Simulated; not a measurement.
# An O vacancy in alpha-quartz SiO2, 71 atoms, charge +2, part 2 of 2

PAW. The steps go on from the part before.

## (3) HSE06 single point

Contents of in.yaml:

```yaml
crystal:
  lattice:
    - [9.901639, 0.000000, 0.000000]
    - [-4.950819, 8.575071, 0.000000]
    - [0.000000, 0.000000, 10.885880]
  atoms:
    - { symbol: Si, position: [0.245956, 0.010180, 0.161334] }
    - { symbol: Si, position: [0.233811, 0.986163, 0.672715] }
    - { symbol: Si, position: [0.242114, 0.513823, 0.164040] }
    - { symbol: Si, position: [0.212910, 0.498064, 0.683343] }
    - { symbol: Si, position: [0.729944, 0.003039, 0.172419] }
    - { symbol: Si, position: [0.731772, 0.990936, 0.667218] }
    - { symbol: Si, position: [0.756384, 0.519776, 0.158959] }
    - { symbol: Si, position: [0.730989, 0.490172, 0.660452] }
    - { symbol: Si, position: [0.009121, 0.243723, 0.327436] }
    - { symbol: Si, position: [0.987789, 0.220778, 0.845518] }
    - { symbol: Si, position: [0.015087, 0.747947, 0.335298] }
    - { symbol: Si, position: [0.986887, 0.728230, 0.833572] }
    - { symbol: Si, position: [0.581255, 0.195603, 0.251452] }
    - { symbol: Si, position: [0.494476, 0.234975, 0.833321] }
    - { symbol: Si, position: [0.503383, 0.736754, 0.339025] }
    - { symbol: Si, position: [0.490447, 0.735087, 0.833807] }
    - { symbol: Si, position: [0.267231, 0.273681, 0.001001] }
    - { symbol: Si, position: [0.198062, 0.243710, 0.523013] }
    - { symbol: Si, position: [0.254732, 0.766526, 0.995108] }
    - { symbol: Si, position: [0.264416, 0.758380, 0.505998] }
    - { symbol: Si, position: [0.761587, 0.275527, 0.002710] }
    - { symbol: Si, position: [0.775430, 0.258399, 0.499264] }
    - { symbol: Si, position: [0.755464, 0.769425, 0.997827] }
    - { symbol: Si, position: [0.768633, 0.760840, 0.498924] }
    - { symbol: O, position: [0.226367, 0.155390, 0.116763] }
    - { symbol: O, position: [0.205167, 0.119863, 0.605086] }
    - { symbol: O, position: [0.210884, 0.648059, 0.110705] }
    - { symbol: O, position: [0.187082, 0.626132, 0.613300] }
    - { symbol: O, position: [0.686948, 0.152987, 0.135202] }
    - { symbol: O, position: [0.707572, 0.126101, 0.604462] }
    - { symbol: O, position: [0.708602, 0.643555, 0.109170] }
    - { symbol: O, position: [0.698245, 0.619212, 0.597622] }
    - { symbol: O, position: [0.400409, 0.068468, 0.249314] }
    - { symbol: O, position: [0.359059, 0.068637, 0.781202] }
    - { symbol: O, position: [0.377864, 0.581363, 0.267661] }
    - { symbol: O, position: [0.353528, 0.569973, 0.780257] }
    - { symbol: O, position: [0.877076, 0.085710, 0.263355] }
    - { symbol: O, position: [0.860410, 0.063675, 0.777048] }
    - { symbol: O, position: [0.886598, 0.592081, 0.264751] }
    - { symbol: O, position: [0.854930, 0.566442, 0.772151] }
    - { symbol: O, position: [0.427031, 0.305752, 0.934462] }
    - { symbol: O, position: [0.425803, 0.774901, 0.455206] }
    - { symbol: O, position: [0.419060, 0.801744, 0.935400] }
    - { symbol: O, position: [0.945126, 0.286893, 0.450888] }
    - { symbol: O, position: [0.907307, 0.258641, 0.961856] }
    - { symbol: O, position: [0.934854, 0.794124, 0.444886] }
    - { symbol: O, position: [0.916165, 0.796642, 0.936101] }
    - { symbol: O, position: [0.143438, 0.206354, 0.384790] }
    - { symbol: O, position: [0.127332, 0.198741, 0.899583] }
    - { symbol: O, position: [0.143668, 0.710509, 0.392490] }
    - { symbol: O, position: [0.115917, 0.692805, 0.893826] }
    - { symbol: O, position: [0.661776, 0.196137, 0.378495] }
    - { symbol: O, position: [0.624384, 0.206004, 0.903125] }
    - { symbol: O, position: [0.645257, 0.713816, 0.386187] }
    - { symbol: O, position: [0.619914, 0.702686, 0.895471] }
    - { symbol: O, position: [0.081388, 0.382019, 0.229343] }
    - { symbol: O, position: [0.053894, 0.362712, 0.745269] }
    - { symbol: O, position: [0.094067, 0.892310, 0.239401] }
    - { symbol: O, position: [0.066774, 0.858094, 0.725262] }
    - { symbol: O, position: [0.604669, 0.362707, 0.212933] }
    - { symbol: O, position: [0.569119, 0.351756, 0.717484] }
    - { symbol: O, position: [0.572227, 0.884411, 0.242483] }
    - { symbol: O, position: [0.566268, 0.859263, 0.722224] }
    - { symbol: O, position: [0.289192, 0.436852, 0.052728] }
    - { symbol: O, position: [0.263120, 0.412725, 0.574044] }
    - { symbol: O, position: [0.274429, 0.930374, 0.042336] }
    - { symbol: O, position: [0.300659, 0.923128, 0.566031] }
    - { symbol: O, position: [0.816155, 0.449808, 0.048111] }
    - { symbol: O, position: [0.792286, 0.417634, 0.553435] }
    - { symbol: O, position: [0.770471, 0.931006, 0.055339] }
    - { symbol: O, position: [0.798580, 0.921404, 0.563643] }
  symmetry: { detect: false }
kpoints:
  mp_grid: { grid: [1, 1, 1], shift: [0.25, 0.25, 0.25] }
hamiltonian:
  xc: hse06
total_charge: 2
scf:
  occupations: { method: fermi_dirac, width: 0.01 }
output:
  forces: true
  eigenvalues: true
  populations: true
  charged_corrections: { epsilon: 4.5 }
  eigenstates: { kpoints: [[0.25, 0.25, 0.25]], e_range: [-6.0, 6.0], localisation: true }
```

Launch:

```console
> dft run in.yaml --threads 8 --pin off --max-ram 118750MiB --runs-dir r --events-out ev --progress --plain --backend cuda --devices 0, --max-vram 170GiB
```

The log of this run was not kept. Its report gave:

```
                   item             value
            plane waves             18049
               k points                 1
                  bands               259
              electrons               376
         SCF iterations                16
   outer exchange loops                 2
       free energy (eV)       -42024.0255
E at zero smearing (eV)       -42024.0255
      Fermi energy (eV)             4.343
   largest force (eV/Å)  0.517 on atom 48
     monopole term (eV)             1.861
```

Wall time 10 s (1 × NVIDIA GB200 with 8 threads of Arm Neoverse-V2, shared host); peak host memory 3 GiB.

Top filled level 1.024 eV, lowest empty level 7.659 eV: 6.63 eV apart at the single k point (¼, ¼, ¼).

The states next to the gap (eigenstates.tsv), from the top filled level:

```
level (eV)  spin  filling  atoms sharing it  main element  its share  largest atom
     -0.27  both     2.00              23.7             O       0.96    O50 (0.10)
     -0.22  both     2.00              24.9             O       0.96             –
     -0.18  both     2.00              29.6             O       0.96             –
     -0.11  both     2.00              28.4             O       0.96             –
     -0.06  both     2.00              25.2             O       0.96             –
     -0.01  both     2.00              24.5             O       0.97             –
      0.00  both     2.00              21.0             O       0.97             –
      6.63  both     0.00               4.6             O       0.53   Si18 (0.42)
```

On these atoms HSE06 leaves forces up to 0.52 eV/Å (on O48), as they were relaxed at another level of theory (and may have been on other k points).

## (4) The band

Changes to in.yaml since step 3:

```diff
@@ -81,3 +81,3 @@
 hamiltonian:
-  xc: hse06
+  xc: pbesol
 total_charge: 2
@@ -85,7 +85,78 @@
   occupations: { method: fermi_dirac, width: 0.01 }
-output:
-  forces: true
-  eigenvalues: true
-  populations: true
-  charged_corrections: { epsilon: 4.5 }
-  eigenstates: { kpoints: [[0.25, 0.25, 0.25]], e_range: [-6.0, 6.0], localisation: true }
+neb:
+  images: 5
+  f_tol: 0.06
+  max_iterations: 90
+  relax_end_points: true
+  final_atoms:
+    - { symbol: Si, position: [0.245956, 0.010180, 0.161334] }
+    - { symbol: Si, position: [0.233811, 0.986163, 0.672715] }
+    - { symbol: Si, position: [0.242114, 0.513823, 0.164040] }
+    - { symbol: Si, position: [0.212910, 0.498064, 0.683343] }
+    - { symbol: Si, position: [0.729944, 0.003039, 0.172419] }
+    - { symbol: Si, position: [0.731772, 0.990936, 0.667218] }
+    - { symbol: Si, position: [0.756384, 0.519776, 0.158959] }
+    - { symbol: Si, position: [0.730989, 0.490172, 0.660452] }
+    - { symbol: Si, position: [0.009121, 0.243723, 0.327436] }
+    - { symbol: Si, position: [0.987789, 0.220778, 0.845518] }
+    - { symbol: Si, position: [0.015087, 0.747947, 0.335298] }
+    - { symbol: Si, position: [0.986887, 0.728230, 0.833572] }
+    - { symbol: Si, position: [0.581255, 0.195603, 0.251452] }
+    - { symbol: Si, position: [0.494476, 0.234975, 0.833321] }
+    - { symbol: Si, position: [0.503383, 0.736754, 0.339025] }
+    - { symbol: Si, position: [0.490447, 0.735087, 0.833807] }
+    - { symbol: Si, position: [0.267231, 0.273681, 0.001001] }
+    - { symbol: Si, position: [0.198062, 0.243710, 0.523013] }
+    - { symbol: Si, position: [0.254732, 0.766526, 0.995108] }
+    - { symbol: Si, position: [0.264416, 0.758380, 0.505998] }
+    - { symbol: Si, position: [0.761587, 0.275527, 0.002710] }
+    - { symbol: Si, position: [0.775430, 0.258399, 0.499264] }
+    - { symbol: Si, position: [0.755464, 0.769425, 0.997827] }
+    - { symbol: Si, position: [0.768633, 0.760840, 0.498924] }
+    - { symbol: O, position: [0.226367, 0.155390, 0.116763] }
+    - { symbol: O, position: [0.205167, 0.119863, 0.605086] }
+    - { symbol: O, position: [0.210884, 0.648059, 0.110705] }
+    - { symbol: O, position: [0.187082, 0.626132, 0.613300] }
+    - { symbol: O, position: [0.686948, 0.152987, 0.135202] }
+    - { symbol: O, position: [0.707572, 0.126101, 0.604462] }
+    - { symbol: O, position: [0.708602, 0.643555, 0.109170] }
+    - { symbol: O, position: [0.698245, 0.619212, 0.597622] }
+    - { symbol: O, position: [0.400409, 0.068468, 0.249314] }
+    - { symbol: O, position: [0.359059, 0.068637, 0.781202] }
+    - { symbol: O, position: [0.377864, 0.581363, 0.267661] }
+    - { symbol: O, position: [0.353528, 0.569973, 0.780257] }
+    - { symbol: O, position: [0.877076, 0.085710, 0.263355] }
+    - { symbol: O, position: [0.860410, 0.063675, 0.777048] }
+    - { symbol: O, position: [0.886598, 0.592081, 0.264751] }
+    - { symbol: O, position: [0.854930, 0.566442, 0.772151] }
+    - { symbol: O, position: [0.427031, 0.305752, 0.934462] }
+    - { symbol: O, position: [0.425803, 0.774901, 0.455206] }
+    - { symbol: O, position: [0.419060, 0.801744, 0.935400] }
+    - { symbol: O, position: [0.945126, 0.286893, 0.450888] }
+    - { symbol: O, position: [0.907307, 0.258641, 0.961856] }
+    - { symbol: O, position: [0.934854, 0.794124, 0.444886] }
+    - { symbol: O, position: [0.916165, 0.796642, 0.936101] }
+    - { symbol: O, position: [0.426880, 0.293670, 0.440390] }
+    - { symbol: O, position: [0.127332, 0.198741, 0.899583] }
+    - { symbol: O, position: [0.143668, 0.710509, 0.392490] }
+    - { symbol: O, position: [0.115917, 0.692805, 0.893826] }
+    - { symbol: O, position: [0.661776, 0.196137, 0.378495] }
+    - { symbol: O, position: [0.624384, 0.206004, 0.903125] }
+    - { symbol: O, position: [0.645257, 0.713816, 0.386187] }
+    - { symbol: O, position: [0.619914, 0.702686, 0.895471] }
+    - { symbol: O, position: [0.081388, 0.382019, 0.229343] }
+    - { symbol: O, position: [0.053894, 0.362712, 0.745269] }
+    - { symbol: O, position: [0.094067, 0.892310, 0.239401] }
+    - { symbol: O, position: [0.066774, 0.858094, 0.725262] }
+    - { symbol: O, position: [0.604669, 0.362707, 0.212933] }
+    - { symbol: O, position: [0.569119, 0.351756, 0.717484] }
+    - { symbol: O, position: [0.572227, 0.884411, 0.242483] }
+    - { symbol: O, position: [0.566268, 0.859263, 0.722224] }
+    - { symbol: O, position: [0.289192, 0.436852, 0.052728] }
+    - { symbol: O, position: [0.263120, 0.412725, 0.574044] }
+    - { symbol: O, position: [0.274429, 0.930374, 0.042336] }
+    - { symbol: O, position: [0.300659, 0.923128, 0.566031] }
+    - { symbol: O, position: [0.816155, 0.449808, 0.048111] }
+    - { symbol: O, position: [0.792286, 0.417634, 0.553435] }
+    - { symbol: O, position: [0.770471, 0.931006, 0.055339] }
+    - { symbol: O, position: [0.798580, 0.921404, 0.563643] }
```

Launch:

```console
> dft run in.yaml --threads 8 --pin off --max-ram 118750MiB --runs-dir r --events-out ev --progress --plain --backend cuda --devices 0, --max-vram 170GiB
```

Log:

```text
6     0.00006157     0.00138037
  atom  42  O     -0.00108739     0.00176621     0.00126508
  atom  43  O      0.00275521    -0.00025575    -0.00158232
  atom  44  O      0.00285790    -0.00093644    -0.00145283
  atom  45  O     -0.00293761     0.00043005     0.00162169
  atom  46  O      0.00050688     0.00031612    -0.00076533
  atom  47  O     -0.00100584    -0.00062600     0.00059610
  atom  48  O     -0.00236733     0.00024689    -0.00249016
  atom  49  O     -0.00172963     0.00085758    -0.00122535
  atom  50  O     -0.00100628     0.00005977    -0.00127150
  atom  51  O      0.00164302    -0.00178196     0.00202386
  atom  52  O      0.00081357    -0.00093344    -0.00199515
  atom  53  O      0.00159325     0.00011650     0.00051901
  atom  54  O      0.00030772     0.00032601    -0.00008971
  atom  55  O      0.00163545    -0.00098139     0.00156507
  atom  56  O      0.00100643     0.00180540    -0.00135313
  atom  57  O     -0.00100710     0.00266317    -0.00093654
  atom  58  O      0.00208613     0.00312429    -0.00288753
  atom  59  O     -0.00098920    -0.00109402     0.00047871
  atom  60  O      0.00107624    -0.00139800    -0.00078271
  atom  61  O      0.00033491     0.00009826    -0.00005868
  atom  62  O      0.00318230    -0.00054850    -0.00190475
  atom  63  O     -0.00092621    -0.00070278     0.00041899
  atom  64  O      0.00052755    -0.00075536    -0.00116068
  atom  65  O     -0.00037025    -0.00124590     0.00082278
  atom  66  O      0.00149357    -0.00031805    -0.00250350
  atom  67  O      0.00028852    -0.00083142     0.00038045
  atom  68  O     -0.00094113     0.00016848     0.00244388
  atom  69  O      0.00080479     0.00025292     0.00038101
  atom  70  O     -0.00165968     0.00175908     0.00174526
  atom  71  O     -0.00039016     0.00214052     0.00079664
  max |Σ_I F_I| component: 7.14e-5 eV/Å
End of that report.
Error: Image 6 of the NEB, an end point, was to be relaxed (`neb.relax_end_points`), and it is not shown to lie in another minimum than the other end point. Relax both end points, each by itself: where they come to one geometry there is no path between them; else run the band between what they come to
```

Wall time 10 s (1 × NVIDIA GB200 with 8 threads of Arm Neoverse-V2, shared host).


## (5) Results

This closing draws on all 2 parts.

| level | time | top filled to lowest empty (eV) |
| --- | --- | --- |
| PBEsol, relaxation | 6.9 s (GPU) | 4.72 |
| HSE06 | 10 s (GPU) | 6.63 |

| quantity | value |
| --- | --- |
| relaxation | 13 recorded steps, 5.41 eV gained |
| largest shift | 1.39 Å (Si13) |

Relaxation gains 5.41 eV, with shifts up to 1.39 Å (Si13). At the same k points, PBEsol gives a spacing 1.92 eV smaller than the 6.63 eV of HSE06. In a defect cell this spacing can involve defect levels, so it need not be the gap.
